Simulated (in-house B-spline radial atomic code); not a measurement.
# Fl⁷⁺: excited configurations

Aim: the energies of several excited configurations of Fl⁷⁺ above a reference configuration, each from its own self-consistent run.

The numbers are computed with in-house B-spline radial atomic code version 1 (Dirac-Hartree-Fock, average of configuration, Fermi nucleus, basis-set limit), except any that are marked as measured or tabulated.

### Step 1. What is computed

* element: flerovium (Z = 114)
* charge: +7
* electrons: 107
* configuration: [Rn] 5f14 6d5 7s2
* Hamiltonian: Dirac-Coulomb
* nucleus: Fermi, rms radius 6.104 fm

Outer shells as boxes (Hund's rule):

[Rn] 5f14 6d5 7s2
```
[Rn] core
5f [↑↓][↑↓][↑↓][↑↓][↑↓][↑↓][↑↓]
6d [↑ ][↑ ][↑ ][↑ ][↑ ]
7s [↑↓]
```

The boxes draw the filling by Hund's rule, which heavy ions in jj coupling don't follow; these runs average over all states of the configuration.

The configuration is taken from the isoelectronic series, and need not be the lowest at this charge.

The run's settings:

```ini
Z = 114
electrons = 107.0
configuration = [Rn] 5f14 6d5 7s2
hamiltonian = dirac
method = hf
spin_polarised = False
nucleus = fermi
rms_radius = 6.103572572549927
mass_number = 290
atomic_mass = 290.191875
speed_of_light = 137.035999084
```

This reference run was done before. Its total energy is -49703.036381 hartree, and its levels are (the highest eight at most):

```
orbital  occupation  energy (eV)  <r> (bohr)
  6s1/2           2      -278.44      0.8834
  6p1/2           2      -231.03      0.9327
  5f5/2           6      -215.34      0.6614
  5f7/2           8      -207.71      0.6762
  6p3/2           4      -172.54       1.129
  6d3/2           2      -115.00       1.321
  6d5/2           3      -109.67       1.384
  7s1/2           2      -96.502       1.802
```

### Step 2. Configuration [Xe] 4f14 5d10 5f14 6s2 6p5 6d5 7s2 8f1

Changes to the settings of step 1:

```diff
@@ -2,3 +2,3 @@
 electrons = 107.0
-configuration = [Rn] 5f14 6d5 7s2
+configuration = [Xe] 4f14 5d10 5f14 6s2 6p5 6d5 7s2 8f1
 hamiltonian = dirac
```

Main fields of the result record, rounded:

```text
{
  "status": "converged",
  "scf [iteration, energy, orbital gradient]": [
    [1, -49675.4363717, 4.36],
    [2, -49694.8030669, 0.352],
    [3, -49696.758903, 0.14],
    [4, -49696.9223861, 0.0618],
    [5, -49696.9447732, 0.0116],
    [6, -49696.9463505, 0.00275],
    [7, -49696.9464468, 0.000554],
    [8, -49696.9464517, 3.86e-05],
    [9, -49696.9464517, 1.45e-06],
    [10, -49696.9464517, 1.63e-07]
  ],
  "energy [hartree]": {"total": -49696.9464517, "kinetic": 72361.5948595, "nuclear": -138517.38229, "coulomb": 17152.0049563, "exact_exchange": -693.163977051},
  "breit [hartree]": {"gaunt": 95.24632, "retardation": -9.566113, "frequency_dependence": -2.756497},
  "qed [hartree]": {"uehling": -35.48753, "wichmann_kroll": 2.262305},
  "recoil [hartree]": 0.04402844,
  "orbitals [hartree, bohr; first row names the columns]": [
    ["name", "occ", "eps", "<r>"],
    ["1s1/2", 2.0, -7428.6389, 0.0094847],
    ["2s1/2", 2.0, -1535.006, 0.038857],
    ["2p1/2", 2.0, -1495.9549, 0.029977],
    ["2p3/2", 4.0, -1054.2365, 0.043711],
    ["3s1/2", 2.0, -420.29729, 0.10333],
    ["3p1/2", 2.0, -401.12639, 0.095353],
    ["3p3/2", 4.0, -293.28991, 0.11975],
    ["3d3/2", 4.0, -263.34161, 0.10208],
    ["3d5/2", 6.0, -245.44932, 0.10864],
    ["4s1/2", 2.0, -126.30962, 0.22192],
    ["4p1/2", 2.0, -116.8152, 0.21728],
    ["4p3/2", 4.0, -85.646069, 0.26076],
    ["4d3/2", 4.0, -70.870071, 0.25211],
    ["4d5/2", 6.0, -65.914466, 0.26363],
    ["5s1/2", 2.0, -37.322407, 0.44023],
    ["5p1/2", 2.0, -32.957827, 0.44722],
    ["5p3/2", 4.0, -23.996354, 0.5307],
    ["4f5/2", 6.0, -46.581875, 0.24279],
    ["4f7/2", 8.0, -45.133268, 0.24813],
    ["5d3/2", 4.0, -17.560049, 0.55854],
    ["5d5/2", 6.0, -16.280056, 0.58304],
    ["5f5/2", 6.0, -8.487963, 0.65857],
    ["5f7/2", 8.0, -8.2084745, 0.6731],
    ["6s1/2", 2.0, -10.71176, 0.87822],
    ["6p1/2", 1.6667, -9.0023688, 0.92665],
    ["6p3/2", 3.3333, -6.8251025, 1.1164],
    ["6d3/2", 2.0, -4.6520119, 1.2956],
    ["6d5/2", 3.0, -4.439314, 1.3544],
    ["7s1/2", 2.0, -3.8800505, 1.7563],
    ["8f5/2", 0.42857, -0.9132596, 5.8966],
    ["8f7/2", 0.57143, -0.90822472, 5.936]
  ],
  "sum_r [bohr^k]": {"-1": 1216.141, "1": 52.29622, "2": 79.53518},
  "energy_minus_base [hartree]": 6.08992962
}
```

Run time: 1.9 s. Hardware: 1 thread, shared host.

energy_minus_base is the energy less that of the reference run.

### Step 3. Run with [Rn] 5f13 6d5 7s2 8p1

Changes to the settings of step 2:

```diff
@@ -2,3 +2,3 @@
 electrons = 107.0
-configuration = [Xe] 4f14 5d10 5f14 6s2 6p5 6d5 7s2 8f1
+configuration = [Rn] 5f13 6d5 7s2 8p1
 hamiltonian = dirac
```

Result record:

```text
{
  "status": "converged",
  "scf [iteration, energy, orbital gradient]": [
    [1, -49674.1308417, 4.35],
    [2, -49694.5865879, 0.377],
    [3, -49696.8587441, 0.138],
    [4, -49697.0465898, 0.0617],
    [5, -49697.0712347, 0.011],
    [6, -49697.0731062, 0.00302],
    [7, -49697.0732367, 0.000558],
    [8, -49697.07324, 4.11e-05],
    [9, -49697.07324, 1.16e-06],
    [10, -49697.07324, 1.7e-07]
  ],
  "energy [hartree]": {"total": -49697.07324, "kinetic": 72367.21059, "nuclear": -138508.756133, "coulomb": 17137.0427537, "exact_exchange": -692.570450344},
  "breit [hartree]": {"gaunt": 95.27646, "retardation": -9.570285, "frequency_dependence": -2.758263},
  "qed [hartree]": {"uehling": -35.48991, "wichmann_kroll": 2.262483},
  "recoil [hartree]": 0.04402132,
  "orbitals [hartree, bohr; first row names the columns]": [
    ["name", "occ", "eps", "<r>"],
    ["1s1/2", 2.0, -7428.7417, 0.0094847],
    ["2s1/2", 2.0, -1535.1671, 0.038858],
    ["2p1/2", 2.0, -1496.1048, 0.029977],
    ["2p3/2", 4.0, -1054.4064, 0.043711],
    ["3s1/2", 2.0, -420.50766, 0.10333],
    ["3p1/2", 2.0, -401.33438, 0.095353],
    ["3p3/2", 4.0, -293.50094, 0.11975],
    ["3d3/2", 4.0, -263.54636, 0.10208],
    ["3d5/2", 6.0, -245.65629, 0.10864],
    ["4s1/2", 2.0, -126.51246, 0.2219],
    ["4p1/2", 2.0, -117.01915, 0.21725],
    ["4p3/2", 4.0, -85.842432, 0.26071],
    ["4d3/2", 4.0, -71.063714, 0.25207],
    ["4d5/2", 6.0, -66.106404, 0.26358],
    ["5s1/2", 2.0, -37.488967, 0.43974],
    ["5p1/2", 2.0, -33.118817, 0.44631],
    ["5p3/2", 4.0, -24.124774, 0.52896],
    ["4f5/2", 6.0, -46.773387, 0.24297],
    ["4f7/2", 8.0, -45.324098, 0.24832],
    ["5d3/2", 4.0, -17.659169, 0.55723],
    ["5d5/2", 6.0, -16.36829, 0.58136],
    ["6s1/2", 2.0, -10.79737, 0.87513],
    ["6p1/2", 2.0, -9.0290721, 0.92187],
    ["6p3/2", 4.0, -6.8035295, 1.1101],
    ["5f5/2", 5.5714, -8.5807166, 0.65399],
    ["5f7/2", 7.4286, -8.2953141, 0.66809],
    ["6d3/2", 2.0, -4.6225235, 1.2835],
    ["6d5/2", 3.0, -4.4079571, 1.3423],
    ["7s1/2", 2.0, -3.819523, 1.7469],
    ["8p1/2", 0.33333, -1.7361671, 3.4495],
    ["8p3/2", 0.66667, -1.5507904, 3.8594]
  ],
  "sum_r [bohr^k]": {"-1": 1216.066, "1": 50.2798, "2": 55.80657},
  "energy_minus_base [hartree]": 5.96314132
}
```

Wall time 1.8 s (1 thread, shared host).

### Step 4. [Xe] 4f14 5d9 5f14 6s2 6p6 6d5 7s2 8p1

Changes to the settings of step 3:

```diff
@@ -2,3 +2,3 @@
 electrons = 107.0
-configuration = [Rn] 5f13 6d5 7s2 8p1
+configuration = [Xe] 4f14 5d9 5f14 6s2 6p6 6d5 7s2 8p1
 hamiltonian = dirac
```

Result record:

```text
{
  "status": "converged",
  "scf [iteration, energy, orbital gradient]": [
    [1, -49665.007945, 4.35],
    [2, -49685.8755428, 0.401],
    [3, -49688.4417421, 0.144],
    [4, -49688.6423429, 0.064],
    [5, -49688.6678719, 0.0116],
    [6, -49688.6698659, 0.00334],
    [7, -49688.6700202, 0.000516],
    [8, -49688.6700228, 4.31e-05],
    [9, -49688.6700228, 1.14e-06]
  ],
  "energy [hartree]": {"total": -49688.6700228, "kinetic": 72357.9002146, "nuclear": -138481.022799, "coulomb": 17126.0229466, "exact_exchange": -691.570385303},
  "breit [hartree]": {"gaunt": 95.24628, "retardation": -9.565409, "frequency_dependence": -2.757987},
  "qed [hartree]": {"uehling": -35.4908, "wichmann_kroll": 2.262539},
  "recoil [hartree]": 0.04403696,
  "orbitals [hartree, bohr; first row names the columns]": [
    ["name", "occ", "eps", "<r>"],
    ["1s1/2", 2.0, -7428.992, 0.0094847],
    ["2s1/2", 2.0, -1535.3926, 0.038857],
    ["2p1/2", 2.0, -1496.3394, 0.029976],
    ["2p3/2", 4.0, -1054.6224, 0.04371],
    ["3s1/2", 2.0, -420.6528, 0.10333],
    ["3p1/2", 2.0, -401.48678, 0.095348],
    ["3p3/2", 4.0, -293.63951, 0.11974],
    ["3d3/2", 4.0, -263.69522, 0.10208],
    ["3d5/2", 6.0, -245.80017, 0.10864],
    ["4s1/2", 2.0, -126.62801, 0.2219],
    ["4p1/2", 2.0, -117.1333, 0.21725],
    ["4p3/2", 4.0, -85.956995, 0.26069],
    ["4d3/2", 4.0, -71.172147, 0.2523],
    ["4d5/2", 6.0, -66.214112, 0.26384],
    ["5s1/2", 2.0, -37.548459, 0.43941],
    ["5p1/2", 2.0, -33.162732, 0.44591],
    ["5p3/2", 4.0, -24.147445, 0.52854],
    ["4f5/2", 6.0, -46.893065, 0.24267],
    ["4f7/2", 8.0, -45.443443, 0.248],
    ["5d3/2", 3.6, -17.746313, 0.55605],
    ["5d5/2", 5.4, -16.454314, 0.57998],
    ["5f5/2", 6.0, -8.6023465, 0.65315],
    ["5f7/2", 8.0, -8.31452, 0.66718],
    ["6s1/2", 2.0, -10.818005, 0.8742],
    ["6p1/2", 2.0, -9.0479326, 0.92076],
    ["6p3/2", 4.0, -6.8152257, 1.1086],
    ["6d3/2", 2.0, -4.6287436, 1.2822],
    ["6d5/2", 3.0, -4.4131149, 1.3411],
    ["7s1/2", 2.0, -3.8226325, 1.7455],
    ["8p1/2", 0.33333, -1.7372311, 3.4473],
    ["8p3/2", 0.66667, -1.5517401, 3.857]
  ],
  "sum_r [bohr^k]": {"-1": 1215.822, "1": 50.31943, "2": 55.82722},
  "energy_minus_base [hartree]": 14.3663585
}
```

It took 1.7 s on 1 thread, shared host.

### Step 5. Run with [Xe] 4f14 5d9 5f14 6s2 6p6 6d5 7s2 10s1

Changes to the settings of step 4:

```diff
@@ -2,3 +2,3 @@
 electrons = 107.0
-configuration = [Xe] 4f14 5d9 5f14 6s2 6p6 6d5 7s2 8p1
+configuration = [Xe] 4f14 5d9 5f14 6s2 6p6 6d5 7s2 10s1
 hamiltonian = dirac
```

Result record:

```text
{
  "status": "converged",
  "scf [iteration, energy, orbital gradient]": [
    [1, -49664.1289902, 4.35],
    [2, -49685.2271196, 0.404],
    [3, -49687.6919299, 0.144],
    [4, -49687.8894963, 0.0639],
    [5, -49687.9149858, 0.0113],
    [6, -49687.9169431, 0.00337],
    [7, -49687.9170971, 0.000476],
    [8, -49687.9170991, 4.02e-05],
    [9, -49687.9170991, 9.4e-07]
  ],
  "energy [hartree]": {"total": -49687.9170991, "kinetic": 72357.1491312, "nuclear": -138465.224156, "coulomb": 17111.69695, "exact_exchange": -691.53902428},
  "breit [hartree]": {"gaunt": 95.24512, "retardation": -9.565234, "frequency_dependence": -2.757856},
  "qed [hartree]": {"uehling": -35.4911, "wichmann_kroll": 2.262553},
  "recoil [hartree]": 0.04403656,
  "orbitals [hartree, bohr; first row names the columns]": [
    ["name", "occ", "eps", "<r>"],
    ["1s1/2", 2.0, -7429.132, 0.0094847],
    ["2s1/2", 2.0, -1535.531, 0.038857],
    ["2p1/2", 2.0, -1496.4779, 0.029976],
    ["2p3/2", 4.0, -1054.7604, 0.04371],
    ["3s1/2", 2.0, -420.78996, 0.10333],
    ["3p1/2", 2.0, -401.62373, 0.095348],
    ["3p3/2", 4.0, -293.7763, 0.11974],
    ["3d3/2", 4.0, -263.83227, 0.10208],
    ["3d5/2", 6.0, -245.93717, 0.10864],
    ["4s1/2", 2.0, -126.76443, 0.22189],
    ["4p1/2", 2.0, -117.26943, 0.21725],
    ["4p3/2", 4.0, -86.092956, 0.26069],
    ["4d3/2", 4.0, -71.308343, 0.2523],
    ["4d5/2", 6.0, -66.350272, 0.26384],
    ["5s1/2", 2.0, -37.683748, 0.4394],
    ["5p1/2", 2.0, -33.297604, 0.44591],
    ["5p3/2", 4.0, -24.281988, 0.52853],
    ["4f5/2", 6.0, -47.029316, 0.24267],
    ["4f7/2", 8.0, -45.579684, 0.248],
    ["5d3/2", 3.6, -17.880938, 0.55602],
    ["5d5/2", 5.4, -16.588882, 0.57994],
    ["5f5/2", 6.0, -8.7363934, 0.65304],
    ["5f7/2", 8.0, -8.4485165, 0.66706],
    ["6s1/2", 2.0, -10.949857, 0.87405],
    ["6p1/2", 2.0, -9.1788822, 0.92067],
    ["6p3/2", 4.0, -6.9447796, 1.1082],
    ["6d3/2", 2.0, -4.7565233, 1.2806],
    ["6d5/2", 3.0, -4.5404485, 1.3392],
    ["7s1/2", 2.0, -3.941699, 1.7425],
    ["10s1/2", 1.0, -0.8603272, 7.0404]
  ],
  "sum_r [bohr^k]": {"-1": 1215.684, "1": 53.62051, "2": 95.37765},
  "energy_minus_base [hartree]": 15.1192822
}
```

Run time: 2 s. Hardware: 1 thread, shared host.

### Step 6. Run with [Xe] 4f14 5d9 5f14 6s2 6p6 6d5 7s2 7f1

Changes to the settings of step 5:

```diff
@@ -2,3 +2,3 @@
 electrons = 107.0
-configuration = [Xe] 4f14 5d9 5f14 6s2 6p6 6d5 7s2 10s1
+configuration = [Xe] 4f14 5d9 5f14 6s2 6p6 6d5 7s2 7f1
 hamiltonian = dirac
```

Result record:

```text
{
  "status": "converged",
  "scf [iteration, energy, orbital gradient]": [
    [1, -49664.671501, 4.35],
    [2, -49685.5913796, 0.403],
    [3, -49688.1709265, 0.145],
    [4, -49688.3674099, 0.064],
    [5, -49688.3924721, 0.0118],
    [6, -49688.394396, 0.00331],
    [7, -49688.3945483, 0.000553],
    [8, -49688.3945515, 4.4e-05],
    [9, -49688.3945515, 1.93e-06],
    [10, -49688.3945515, 1.79e-07]
  ],
  "energy [hartree]": {"total": -49688.3945515, "kinetic": 72357.2784235, "nuclear": -138479.875887, "coulomb": 17125.7684902, "exact_exchange": -691.565578406},
  "breit [hartree]": {"gaunt": 95.24412, "retardation": -9.565111, "frequency_dependence": -2.757852},
  "qed [hartree]": {"uehling": -35.49066, "wichmann_kroll": 2.262528},
  "recoil [hartree]": 0.04403736,
  "orbitals [hartree, bohr; first row names the columns]": [
    ["name", "occ", "eps", "<r>"],
    ["1s1/2", 2.0, -7429.0004, 0.0094847],
    ["2s1/2", 2.0, -1535.3972, 0.038857],
    ["2p1/2", 2.0, -1496.3448, 0.029976],
    ["2p3/2", 4.0, -1054.6265, 0.04371],
    ["3s1/2", 2.0, -420.65449, 0.10333],
    ["3p1/2", 2.0, -401.4886, 0.095348],
    ["3p3/2", 4.0, -293.64106, 0.11974],
    ["3d3/2", 4.0, -263.6972, 0.10208],
    ["3d5/2", 6.0, -245.80203, 0.10864],
    ["4s1/2", 2.0, -126.62942, 0.2219],
    ["4p1/2", 2.0, -117.13469, 0.21725],
    ["4p3/2", 4.0, -85.958498, 0.26069],
    ["4d3/2", 4.0, -71.173938, 0.2523],
    ["4d5/2", 6.0, -66.215928, 0.26384],
    ["5s1/2", 2.0, -37.550076, 0.43941],
    ["5p1/2", 2.0, -33.164494, 0.44592],
    ["5p3/2", 4.0, -24.149393, 0.52854],
    ["4f5/2", 6.0, -46.894936, 0.24267],
    ["4f7/2", 8.0, -45.445338, 0.248],
    ["5d3/2", 3.6, -17.7488, 0.55604],
    ["5d5/2", 5.4, -16.456851, 0.57996],
    ["5f5/2", 6.0, -8.605186, 0.65312],
    ["5f7/2", 8.0, -8.3173901, 0.66714],
    ["6s1/2", 2.0, -10.818429, 0.87434],
    ["6p1/2", 2.0, -9.048871, 0.92098],
    ["6p3/2", 4.0, -6.8170213, 1.1089],
    ["6d3/2", 2.0, -4.632591, 1.2823],
    ["6d5/2", 3.0, -4.4173576, 1.3412],
    ["7s1/2", 2.0, -3.8229552, 1.7473],
    ["7f5/2", 0.42857, -1.3429568, 3.803],
    ["7f7/2", 0.57143, -1.3347109, 3.8351]
  ],
  "sum_r [bohr^k]": {"-1": 1215.812, "1": 50.42608, "2": 56.89028},
  "energy_minus_base [hartree]": 14.6418298
}
```

It took 1.8 s on 1 thread, shared host.

### Step 7. [Rn] 5f14 6d4 7s2 8d1

Changes to the settings of step 6:

```diff
@@ -2,3 +2,3 @@
 electrons = 107.0
-configuration = [Xe] 4f14 5d9 5f14 6s2 6p6 6d5 7s2 7f1
+configuration = [Rn] 5f14 6d4 7s2 8d1
 hamiltonian = dirac
```

Result record:

```text
{
  "status": "converged",
  "scf [iteration, energy, orbital gradient]": [
    [1, -49679.4361411, 4.35],
    [2, -49698.3893978, 0.338],
    [3, -49700.0237352, 0.138],
    [4, -49700.1699081, 0.061],
    [5, -49700.1909274, 0.0107],
    [6, -49700.1922997, 0.00246],
    [7, -49700.1923823, 0.000467],
    [8, -49700.1923864, 4.42e-05],
    [9, -49700.1923864, 1.45e-06],
    [10, -49700.1923864, 1.28e-07]
  ],
  "energy [hartree]": {"total": -49700.1923864, "kinetic": 72368.0061172, "nuclear": -138544.329775, "coulomb": 17170.1709358, "exact_exchange": -694.039663925},
  "breit [hartree]": {"gaunt": 95.26319, "retardation": -9.568178, "frequency_dependence": -2.757554},
  "qed [hartree]": {"uehling": -35.48864, "wichmann_kroll": 2.262401},
  "recoil [hartree]": 0.04401694,
  "orbitals [hartree, bohr; first row names the columns]": [
    ["name", "occ", "eps", "<r>"],
    ["1s1/2", 2.0, -7428.418, 0.0094847],
    ["2s1/2", 2.0, -1534.8161, 0.038857],
    ["2p1/2", 2.0, -1495.7612, 0.029977],
    ["2p3/2", 4.0, -1054.0501, 0.043711],
    ["3s1/2", 2.0, -420.12053, 0.10333],
    ["3p1/2", 2.0, -400.95056, 0.095352],
    ["3p3/2", 4.0, -293.11417, 0.11975],
    ["3d3/2", 4.0, -263.16349, 0.10208],
    ["3d5/2", 6.0, -245.27149, 0.10864],
    ["4s1/2", 2.0, -126.13566, 0.22192],
    ["4p1/2", 2.0, -116.64231, 0.21727],
    ["4p3/2", 4.0, -85.473401, 0.26075],
    ["4d3/2", 4.0, -70.693618, 0.25212],
    ["4d5/2", 6.0, -65.737937, 0.26364],
    ["5s1/2", 2.0, -37.154682, 0.44021],
    ["5p1/2", 2.0, -32.790973, 0.44692],
    ["5p3/2", 4.0, -23.831494, 0.53021],
    ["4f5/2", 6.0, -46.405711, 0.2428],
    ["4f7/2", 8.0, -44.956934, 0.24813],
    ["5d3/2", 4.0, -17.392762, 0.5592],
    ["5d5/2", 6.0, -16.111456, 0.58368],
    ["6s1/2", 2.0, -10.630295, 0.88055],
    ["6p1/2", 2.0, -8.8726604, 0.92842],
    ["6p3/2", 4.0, -6.6933024, 1.1205],
    ["5f5/2", 6.0, -8.3284518, 0.66002],
    ["5f7/2", 8.0, -8.0477617, 0.67471],
    ["6d3/2", 1.6, -4.5718356, 1.3001],
    ["6d5/2", 2.4, -4.3686387, 1.3592],
    ["7s1/2", 2.0, -3.8113058, 1.7655],
    ["8d3/2", 0.4, -1.2516787, 4.5376],
    ["8d5/2", 0.6, -1.2248549, 4.6433]
  ],
  "sum_r [bohr^k]": {"-1": 1216.378, "1": 50.78773, "2": 63.20801},
  "energy_minus_base [hartree]": 2.84399494
}
```

Wall time 1.8 s (1 thread, shared host).

### Step 8. All configurations in order

| net move | configuration | energy above the reference (eV) | largest <r> (bohr) |
| --- | --- | --- | --- |
| 6d → 8d | [Rn] 5f14 6d4 7s2 8d1 | 77.389 | 4.64 |
| 5f → 8p | [Rn] 5f13 6d5 7s2 8p1 | 162.27 | 3.86 |
| 6p → 8f | [Xe] 4f14 5d10 5f14 6s2 6p5 6d5 7s2 8f1 | 165.72 | 5.94 |
| 5d → 8p | [Xe] 4f14 5d9 5f14 6s2 6p6 6d5 7s2 8p1 | 390.93 | 3.86 |
| 5d → 7f | [Xe] 4f14 5d9 5f14 6s2 6p6 6d5 7s2 7f1 | 398.42 | 3.84 |
| 5d → 10s | [Xe] 4f14 5d9 5f14 6s2 6p6 6d5 7s2 10s1 | 411.42 | 7.04 |

Quantum defects of the promoted electron, δ = n − ζ/√(−2ε) with ζ = 8 and ε its orbital energy in hartree:

| promotion | δ |
| --- | --- |
| 6d → 8d | 2.911 |
| 5f → 8p | 3.545 |
| 6p → 8f | 2.071 |
| 5d → 8p | 3.547 |
| 5d → 10s | 3.901 |

The energies run from 77.389 eV (6d → 8d) to 411.42 eV (5d → 10s). 5 of them lie more than 2 % above the ionisation threshold that Koopmans' theorem gives (96.502 eV), where such states can decay by emitting an electron. Two partly filled shells share a symmetry and can mix in the average, which may lower the energy, for: 6d → 8d; 5d → 8p; 5d → 7f; 5d → 10s. These are averages over configurations, without correlation, not spectroscopic levels.
